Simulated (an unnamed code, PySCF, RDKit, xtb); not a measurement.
# CH5FGaGe+: from the formula to a structure, part 2 of 2

Task: start from the formula CH5FGaGe+ (charge +1), draw up candidate structures, narrow them down in stages, and characterise the one that lies lowest at 200 K.

xtb, the unnamed code and PySCF; isolated molecules. Earlier steps stand in the parts before.

**12. c603b at CCSD(T)/def2-SVP**

The input, input.yaml:

```yaml
crystal:
  periodic: [false, false, false]
  atoms:
    - {symbol: C, position_ang: [0.684749, 2.375302, -0.144398]}
    - {symbol: F, position_ang: [-0.919277, -0.339728, 3.923643]}
    - {symbol: Ga, position_ang: [-0.305498, 1.000268, 3.037476]}
    - {symbol: Ge, position_ang: [0.608364, 2.987518, 1.699549]}
    - {symbol: H, position_ang: [-0.315969, 2.118801, -0.517687]}
    - {symbol: H, position_ang: [1.369311, 1.522835, -0.250318]}
    - {symbol: H, position_ang: [1.077535, 3.222821, -0.730787]}
    - {symbol: H, position_ang: [-0.478027, 3.998848, 2.084825]}
    - {symbol: H, position_ang: [1.926494, 3.149932, 2.466116]}
basis:
  gaussian:
    orbitals: def2-SVP
total_charge: 1
correlation:
  method: ccsd_t
  frozen_orbitals: {Ga: 9, H: 0, F: 1, Ge: 9, C: 1}
```

On the command line:

```bash
$ dft run input.yaml --threads 2 --pin off --max-ram 4350MiB --events-out events.jsonl --progress --plain --runs-dir runs
```

What it wrote, cut to the lines that bear on the results:

```text
Warning: RAYON_NUM_THREADS=2 ignored (pool sized by the plan → 2); use --threads N
Functional definition: HF
  name "HF"
[...]
1169 factors; integrals over basis functions are off by at most 1.2e-3 eV
[...]
mean field -112601.04940311 eV, -4138.0122418316 hartree, gradient 7.5e-7 eV, S^2 0.000000; 0 other end points of the search recorded, 0 dependent functions left out
20 core orbitals not correlated: weight in the atoms' cores, before any rotation towards them, 1.000 or more for the frozen orbitals, at most 0.000 for the correlated occupied ones
reference -112601.04940311 eV, -4138.0122418316 hartree; 21, 21 occupied and 76, 76 virtual orbitals, 1169 factors
second order -20.50978895 eV of doubles, -0.00000000 eV of singles
cycle   1  -20.10958285 eV  change    4.0e-1 eV  update   1.3e-1
[...]
cycle   9  -20.91576979 eV  change   -3.8e-6 eV  update   3.5e-5
perturbative correction -0.59677404 eV, -0.0219310414 hartree
Total energy: -112622.56194694 eV, -4138.8028132357 hartree
```

Wall time 19 s (2 threads of AMD EPYC 7R43 (Zen 3), shared host); peak memory 0.6 GiB.

**13. The ranking**

Energies in kcal/mol from c196; G adds the thermal terms to the CCSD(T)/def2-SVP + MP2/def2-TZVPP - MP2/def2-SVP energy. The columns left of the relaxed level are at the tight-binding geometries, except for labels with r, relaxed at the screening level.

| label | SMILES | spin | r2SCAN-D4/def2-SVP | B3LYP-D3(BJ)/def2-SVP | HF/def2-SVP | MP2/def2-SVP | CCSD(T)/def2-SVP + MP2/def2-TZVPP - MP2/def2-SVP | G | share at equilibrium | T1 |
| --- | --- | --- | --- | --- | --- | --- | --- | --- | --- | --- |
| c196 | [CH3][GeH2][F][Ga] ‡ | singlet | 0.0 | 0.0 | 0.0 | 0.0 | 0.0 | 0.0 | 100.0 % | 0.011 |
| c246ar | [CH2]1[GaH][F][GeH2]1 ‡ | singlet | 16.1 | 33.7 | 33.7 | 24.7 | 25.9 | 25.3 | < 0.1 % | 0.012 |
| c603b | [CH3][GeH2][Ga+][F] | singlet | 20.9 | 30.4 | 35.4 | 26.2 | 25.4 | 25.7 | < 0.1 % | 0.014 |

‡ marks the bonded skeleton alone, with all bonds drawn single: no Lewis structure was assigned that passes a check against the bond lengths.

Lowest found: c196, `[CH3][GeH2][F][Ga]` ‡, a singlet of point group Cs. Bond lengths: F2–Ga3 2.035 Å, C1–Ge4 1.931 Å, F2–Ge4 1.906 Å, Ge4–H5 1.531 Å, C1–H6 1.099 Å, C1–H7 1.099 Å, C1–H8 1.102 Å, Ge4–H9 1.531 Å. Some angles: Ga3–F2–Ge4 174.4°, C1–Ge4–F2 102.6°, C1–Ge4–H5 117.7°, C1–Ge4–H9 117.7°, F2–Ge4–H5 99.3°, F2–Ge4–H9 99.3°, Ge4–C1–H6 110.5°, Ge4–C1–H7 110.5°, Ge4–C1–H8 108.3°, H5–Ge4–H9 115.0°.

```xyz
9

C     0.2711    1.2286    0.9392
F     0.1860   -0.6805   -1.3653
Ga    0.5646   -0.9722   -3.3433
Ge   -0.2272   -0.5823    0.4928
H    -1.7207   -0.9149    0.4326
H     1.3432    1.3896    0.7574
H    -0.3243    1.9469    0.3578
H     0.0684    1.3901    2.0105
H     0.6685   -1.7135    1.0058
```

‡ marks the bonded skeleton alone, with all bonds drawn single: no Lewis structure was assigned that passes a check against the bond lengths.

**14. Density, orbitals and dipole (PBE0/def2-TZVPD)**

The input, input.yaml:

```yaml
crystal:
  periodic: [false, false, false]
  atoms:
    - {symbol: C, position_ang: [0.271103, 1.228633, 0.939246]}
    - {symbol: F, position_ang: [0.185993, -0.680506, -1.365290]}
    - {symbol: Ga, position_ang: [0.564552, -0.972174, -3.343317]}
    - {symbol: Ge, position_ang: [-0.227154, -0.582315, 0.492771]}
    - {symbol: H, position_ang: [-1.720693, -0.914870, 0.432584]}
    - {symbol: H, position_ang: [1.343219, 1.389594, 0.757373]}
    - {symbol: H, position_ang: [-0.324314, 1.946876, 0.357848]}
    - {symbol: H, position_ang: [0.068401, 1.390062, 2.010502]}
    - {symbol: H, position_ang: [0.668484, -1.713469, 1.005813]}
basis:
  gaussian: {orbitals: def2-TZVPD}
total_charge: 1
hamiltonian: {xc: pbe0}
output: {forces: true, orbitals: {seedname: orbitals}}
```

On the command line:

```bash
$ dft run input.yaml --threads 2 --pin off --max-ram 4350MiB --events-out events.jsonl --progress --plain --runs-dir runs
```

What it wrote, cut to the lines that bear on the results:

```text
Warning: RAYON_NUM_THREADS=2 ignored (pool sized by the plan → 2); use --threads N
Functional definition: PBE0
  name "PBE0"
[...]
1476 factors; their error is unknown
[...]
mean field -112710.45656759 eV, -4142.0328809676 hartree, gradient 4.2e-5 eV, S^2 0.000000; 0 other end points of the search recorded, 0 dependent functions left out
[...]
reference -112710.45660303 eV, -4142.0328822700 hartree; 41, 41 occupied and 189, 189 virtual orbitals, 1476 factors
[...]
Atom 4 at    -1.720693    -0.914870     0.432584 Å, force     0.079943     0.010093    -0.022616 eV/Å
Atom 5 at     1.343219     1.389594     0.757373 Å, force    -0.305609    -0.046656     0.057149 eV/Å
Atom 6 at    -0.324314     1.946876     0.357848 Å, force     0.167182    -0.204568     0.170433 eV/Å
Atom 7 at     0.068401     1.390062     2.010502 Å, force     0.053986    -0.046975    -0.290989 eV/Å
Atom 8 at     0.668484    -1.713469     1.005813 Å, force    -0.041856     0.050755    -0.051608 eV/Å
Dipole moment:     0.104965    -0.001654    -0.438427 e Å
```

Wall time 12 s (2 threads of AMD EPYC 7R43 (Zen 3), shared host); peak memory 0.79 GiB.

**15. Frequencies after a tight-binding relaxation (GFN2-xTB)**

The input, start.xyz:

```xyz
9
c196
C      0.271103     1.228633     0.939246
F      0.185993    -0.680506    -1.365290
Ga     0.564552    -0.972174    -3.343317
Ge    -0.227154    -0.582315     0.492771
H     -1.720693    -0.914870     0.432584
H      1.343219     1.389594     0.757373
H     -0.324314     1.946876     0.357848
H      0.068401     1.390062     2.010502
H      0.668484    -1.713469     1.005813
```

On the command line:

```bash
$ xtb start.xyz --gfn 2 --ohess tight --chrg 1
```

What it wrote, cut to the lines that bear on the results:

```text
[...]
         ::                     SUMMARY                     ::
         :::::::::::::::::::::::::::::::::::::::::::::::::::::
         :: total energy             -12.236364050647 Eh    ::
         :: gradient norm              0.000101107869 Eh/a0 ::
         :: HOMO-LUMO gap              5.903828955992 eV    ::
         ::.................................................::
         :: SCC energy               -12.306426428556 Eh    ::
         :: -> isotropic ES            0.087847057925 Eh    ::
         :: -> anisotropic ES         -0.005543967017 Eh    ::
         :: -> anisotropic XC          0.003515481237 Eh    ::
         :: -> dispersion             -0.003997459196 Eh    ::
         :: repulsion energy           0.070062377908 Eh    ::
         :: add. restraining           0.000000000000 Eh    ::
         :: total charge               1.000000000000 e     ::
         :::::::::::::::::::::::::::::::::::::::::::::::::::::
[...]
          | TOTAL ENERGY              -12.236364050647 Eh   |
          | TOTAL ENTHALPY            -12.177072777856 Eh   |
          | TOTAL FREE ENERGY         -12.220760436722 Eh   |
          | GRADIENT NORM               0.000101162134 Eh/α |
[...]
```

**16. Electronic excitations (TD-PBE0/def2-SVPD)**

An in-house driver calls PySCF's response routines at TD-PBE0/def2-SVPD; it has no typed input.

What it wrote:

```text
coarse grid: 37672 points
cycle   1  E = -4141.2816147417  dE = -9.792e-01  |g| = 7.377e-01  |ddm| = 3.271e+00
cycle   2  E = -4141.1950484421  dE =  8.657e-02  |g| = 1.076e+00  |ddm| = 1.832e+00
cycle   3  E = -4141.3630700569  dE = -1.680e-01  |g| = 1.482e-01  |ddm| = 8.095e-01
cycle   4  E = -4141.3666887448  dE = -3.619e-03  |g| = 1.900e-02  |ddm| = 1.399e-01
cycle   5  E = -4141.3667431651  dE = -5.442e-05  |g| = 4.999e-03  |ddm| = 3.364e-02
cycle   6  E = -4141.3667493387  dE = -6.174e-06  |g| = 1.691e-03  |ddm| = 8.868e-03
final grid: 76000 points
cycle   7  E = -4141.3667212074  dE =  3.390e-07  |g| = 2.073e-03  |ddm| = 5.103e-03
cycle   8  E = -4141.3667205579  dE =  6.495e-07  |g| = 2.597e-03  |ddm| = 4.975e-03
cycle   9  E = -4141.3667223546  dE = -1.797e-06  |g| = 1.386e-04  |ddm| = 2.767e-03
cycle  10  E = -4141.3667223571  dE = -2.550e-09  |g| = 2.337e-05  |ddm| = 9.326e-05
cycle  11  E = -4141.3667223572  dE = -7.731e-11  |g| = 4.733e-06  |ddm| = 1.976e-05
converged SCF energy = -4141.3667223572

Static polarisability (au): isotropic 66.732, principal 58.986 64.541 76.670

Singlet excitations
state   eV       nm        f      main configurations
  1   6.4827    191.3   0.00570   H->L+1 0.94
  2   6.4884    191.1   0.00762   H->L 0.94
  3   6.7882    182.6   0.00007   H-2->L 0.99
  4   6.8044    182.2   0.00201   H-2->L+1 0.99
  5   6.8842    180.1   0.00166   H->L+2 0.87
  6   7.0314    176.3   0.29645   H-1->L 0.92
  7   7.0371    176.2   0.30590   H-1->L+1 0.92
  8   7.1979    172.3   0.00006   H-2->L+2 0.95

Triplet excitations (Tamm-Dancoff, eV): 4.5763 4.5783 6.1435
```

The roots found:

| excited state | energy (eV) | strength |
| --- | --- | --- |
| 1 | 6.483 | 0.0057 |
| 2 | 6.488 | 0.0076 |
| 3 | 6.788 | 0.0001 |
| 4 | 6.804 | 0.0020 |
| 5 | 6.884 | 0.0017 |
| 6 | 7.031 | 0.2964 |
| 7 | 7.037 | 0.3059 |
| 8 | 7.198 | 0.0001 |

**17. NMR shieldings (GIAO PBE0/pcSseg-1)**

An in-house driver calls PySCF's response routines at GIAO PBE0/pcSseg-1; it has no typed input.

What it wrote:

```text
coarse grid: 37672 points
cycle   1  E = -4141.3862608769  dE = -1.068e+00  |g| = 1.340e+00  |ddm| = 2.597e+00
cycle   2  E = -4141.2565884967  dE =  1.297e-01  |g| = 1.615e+00  |ddm| = 1.605e+00
cycle   3  E = -4141.5275203090  dE = -2.709e-01  |g| = 2.608e-01  |ddm| = 8.431e-01
cycle   4  E = -4141.5369558560  dE = -9.436e-03  |g| = 8.201e-02  |ddm| = 1.592e-01
cycle   5  E = -4141.5377310395  dE = -7.752e-04  |g| = 5.776e-03  |ddm| = 3.818e-02
cycle   6  E = -4141.5377359559  dE = -4.916e-06  |g| = 3.520e-03  |ddm| = 6.978e-03
cycle   7  E = -4141.5377390447  dE = -3.089e-06  |g| = 3.439e-04  |ddm| = 2.733e-03
final grid: 76000 points
cycle   8  E = -4141.5377004086  dE = -2.851e-08  |g| = 3.770e-04  |ddm| = 1.009e-03
cycle   9  E = -4141.5377004023  dE =  6.316e-09  |g| = 4.709e-04  |ddm| = 6.357e-04
cycle  10  E = -4141.5377004333  dE = -3.098e-08  |g| = 3.272e-05  |ddm| = 3.060e-04
cycle  11  E = -4141.5377004335  dE = -2.092e-10  |g| = 1.053e-05  |ddm| = 3.038e-05
converged SCF energy = -4141.5377004335

GIAO shielding tensors (ppm)
atom      isotropic    diamagn.    paramagn.     s11        s22        s33       span
  0 C      179.798     253.648     -73.851    157.768    190.544    191.081     33.313
  1 F      319.020     482.081    -163.062    245.423    259.477    452.159    206.736
  2 Ga    2402.934    2635.487    -232.553   2284.726   2286.407   2637.667    352.941
  3 Ge    1134.446    2755.400   -1620.954    854.500   1150.788   1398.051    543.551
  4 H       24.761      26.858      -2.098     18.367     21.263     34.651     16.284
  5 H       29.579      29.013       0.567     24.977     27.072     36.688     11.710
  6 H       29.579      29.238       0.341     24.977     27.070     36.688     11.711
  7 H       30.052      27.323       2.729     25.274     26.038     38.845     13.572
  8 H       24.761      26.781      -2.021     18.367     21.264     34.651     16.283
```

Isotropic shieldings (absolute, not shifts):

| atoms | shielding (ppm) |
| --- | --- |
| C1 | 179.8 |
| F2 | 319.0 |
| Ga3 | 2402.9 |
| Ge4 | 1134.4 |
| H5 | 24.76 |
| H6 | 29.58 |
| H7 | 29.58 |
| H8 | 30.05 |
| H9 | 24.76 |

**18. One electron fewer at the same geometry (PBE0/def2-TZVPD)**

input.yaml: that of step 14 with these lines changed.

```diff
@@ -13,5 +13,9 @@
 basis:
-  gaussian: {orbitals: def2-TZVPD}
-total_charge: 1
-hamiltonian: {xc: pbe0}
-output: {forces: true, orbitals: {seedname: orbitals}}
+  gaussian:
+    orbitals: def2-TZVPD
+magnetization:
+  spin_polarized: true
+  initial_magnetization: 1
+hamiltonian:
+  xc: {name: PBE0}
+total_charge: 2
```

On the command line:

```bash
$ dft run input.yaml --threads 2 --pin off --max-ram 4350MiB --events-out events.jsonl --progress --plain --runs-dir runs
```

What it wrote, cut to the lines that bear on the results:

```text
Warning: RAYON_NUM_THREADS=2 ignored (pool sized by the plan → 2); use --threads N
[... 2 set-up lines as earlier in the session ...]
[...]
1476 factors; their error is unknown
[...]
mean field -112695.02019488 eV, -4141.4656047336 hartree, gradient 7.0e-6 eV, S^2 0.755678; 4 other end points of the search recorded, 0 dependent functions left out
reference -112695.02022969 eV, -4141.4656060127 hartree; 41, 40 occupied and 189, 190 virtual orbitals, 1476 factors
Total energy: -112695.02022969 eV, -4141.4656060127 hartree
```

Wall time 48 s (2 threads of AMD EPYC 7R43 (Zen 3), shared host); peak memory 1.1 GiB.

Difference from the parent: 15.44 eV.

**19. One electron more at the same geometry (PBE0/def2-TZVPD)**

The input, input.yaml:

```yaml
crystal:
  periodic: [false, false, false]
  atoms:
    - symbol: C
      position_ang: [0.271103, 1.228633, 0.939246]
    - symbol: F
      position_ang: [0.185993, -0.680506, -1.365290]
    - symbol: Ga
      position_ang: [0.564552, -0.972174, -3.343317]
    - symbol: Ge
      position_ang: [-0.227154, -0.582315, 0.492771]
    - symbol: H
      position_ang: [-1.720693, -0.914870, 0.432584]
    - symbol: H
      position_ang: [1.343219, 1.389594, 0.757373]
    - symbol: H
      position_ang: [-0.324314, 1.946876, 0.357848]
    - symbol: H
      position_ang: [0.068401, 1.390062, 2.010502]
    - symbol: H
      position_ang: [0.668484, -1.713469, 1.005813]
basis:
  gaussian: {orbitals: def2-TZVPD}
magnetization: {spin_polarized: true, initial_magnetization: 1}
hamiltonian: {xc: {name: PBE0}}
scf: {lower_state_search: "off"}
```

On the command line:

```bash
$ dft run input.yaml --threads 2 --pin off --max-ram 4350MiB --events-out events.jsonl --progress --plain --runs-dir runs
```

What it wrote, cut to the lines that bear on the results:

```text
Warning: RAYON_NUM_THREADS=2 ignored (pool sized by the plan → 2); use --threads N
[... 2 set-up lines as earlier in the session ...]
[...]
1476 factors; their error is unknown
[...]
mean field -112714.87648382 eV, -4142.1953098929 hartree, gradient 5.9e-7 eV, S^2 0.754525; 0 other end points of the search recorded, 0 dependent functions left out
reference -112714.87652981 eV, -4142.1953115832 hartree; 42, 41 occupied and 188, 189 virtual orbitals, 1476 factors
Total energy: -112714.87652981 eV, -4142.1953115832 hartree
Checks for a lower state left out: stability, starts, cluster_reference, orbital_swaps, neighbouring_geometries, increment
```

Wall time 91 s (2 threads of AMD EPYC 7R43 (Zen 3), shared host); peak memory 1.5 GiB.

Parent less the species with the added electron: 4.42 eV.

**20. The triplet at the same geometry (PBE0/def2-TZVPD)**

The input, input.yaml:

```yaml
crystal:
  periodic: [false, false, false]
  atoms:
    - {symbol: C, position_ang: [0.271103, 1.228633, 0.939246]}
    - {symbol: F, position_ang: [0.185993, -0.680506, -1.365290]}
    - {symbol: Ga, position_ang: [0.564552, -0.972174, -3.343317]}
    - {symbol: Ge, position_ang: [-0.227154, -0.582315, 0.492771]}
    - {symbol: H, position_ang: [-1.720693, -0.914870, 0.432584]}
    - {symbol: H, position_ang: [1.343219, 1.389594, 0.757373]}
    - {symbol: H, position_ang: [-0.324314, 1.946876, 0.357848]}
    - {symbol: H, position_ang: [0.068401, 1.390062, 2.010502]}
    - {symbol: H, position_ang: [0.668484, -1.713469, 1.005813]}
basis:
  gaussian:
    orbitals: def2-TZVPD
hamiltonian:
  xc: {name: PBE0}
magnetization:
  spin_polarized: true
  initial_magnetization: 2
total_charge: 1
```

On the command line:

```bash
$ dft run input.yaml --threads 2 --pin off --max-ram 4350MiB --events-out events.jsonl --progress --plain --runs-dir runs
```

What it wrote, cut to the lines that bear on the results:

```text
Warning: RAYON_NUM_THREADS=2 ignored (pool sized by the plan → 2); use --threads N
[... 2 set-up lines as earlier in the session ...]
[...]
1476 factors; their error is unknown
[...]
mean field -112705.82594774 eV, -4141.8627088269 hartree, gradient 6.0e-6 eV, S^2 2.001437; 2 other end points of the search recorded, 0 dependent functions left out
reference -112705.82598358 eV, -4141.8627101440 hartree; 42, 40 occupied and 188, 190 virtual orbitals, 1476 factors
Total energy: -112705.82598358 eV, -4141.8627101440 hartree
```

Wall time 100 s (2 threads of AMD EPYC 7R43 (Zen 3), shared host); peak memory 1.5 GiB.

It lies 4.63 eV above the singlet.

**21. Summary of results**

This closing draws on all 2 parts.

```
                                                        quantity                                                                               value
                                          lowest structure found                                                   [CH3][GeH2][F][Ga] ‡, singlet, Cs
                                                   next finalist                         [CH2]1[GaH][F][GeH2]1 ‡, singlet, 25.3 kcal/mol higher in G
                       share at equilibrium, among the finalists                                                                             100.0 %
                                                          funnel  74 starts, 39 minima at GFN2-xTB, 8 screening runs, 5 rescued, 3 relaxed, 3 ranked
harmonic wavenumbers, lowest and highest (B3LYP-D3(BJ)/def2-SVP)                                                                    48 and 3168 cm⁻¹
                             rotational constants, same geometry                                                        0.3243, 0.02575, 0.0242 cm⁻¹
                                   HOMO energy (PBE0/def2-TZVPD)                                                                           -13.53 eV
                                   LUMO energy (PBE0/def2-TZVPD)                                                                            -6.28 eV
                                 HOMO–LUMO gap (PBE0/def2-TZVPD)                                                                             7.24 eV
                           lowest excitation (TD-PBE0/def2-SVPD)                                                                 6.48 eV (f = 0.006)
                    strongest of the states computed, same level                                                                 7.04 eV (f = 0.306)
             lowest triplet excitation, same level, Tamm-Dancoff                                                                             4.58 eV
                                      vertical ionisation energy                                                                            15.44 eV
                  vertical recombination energy (electron added)                                                                             4.42 eV
                                   vertical triplet less singlet                                                                            +4.63 eV
```

The lowest structure found is `[CH3][GeH2][F][Ga]` ‡. It came from a random start; the drawn patterns missed it. Among the finalists first place is clear (25.3 kcal/mol); structures outside the list aren't covered. r2SCAN-D4/def2-SVP, B3LYP-D3(BJ)/def2-SVP, HF/def2-SVP and MP2/def2-SVP already put its bonding pattern lowest among the structures in one piece. The search is not exhaustive (a finite list of starts, one conformer a finalist), so a lower isomer can't be ruled out. Patterns outside the rules of the enumeration were met only by chance.

‡ marks the bonded skeleton alone, with all bonds drawn single: no Lewis structure was assigned that passes a check against the bond lengths.
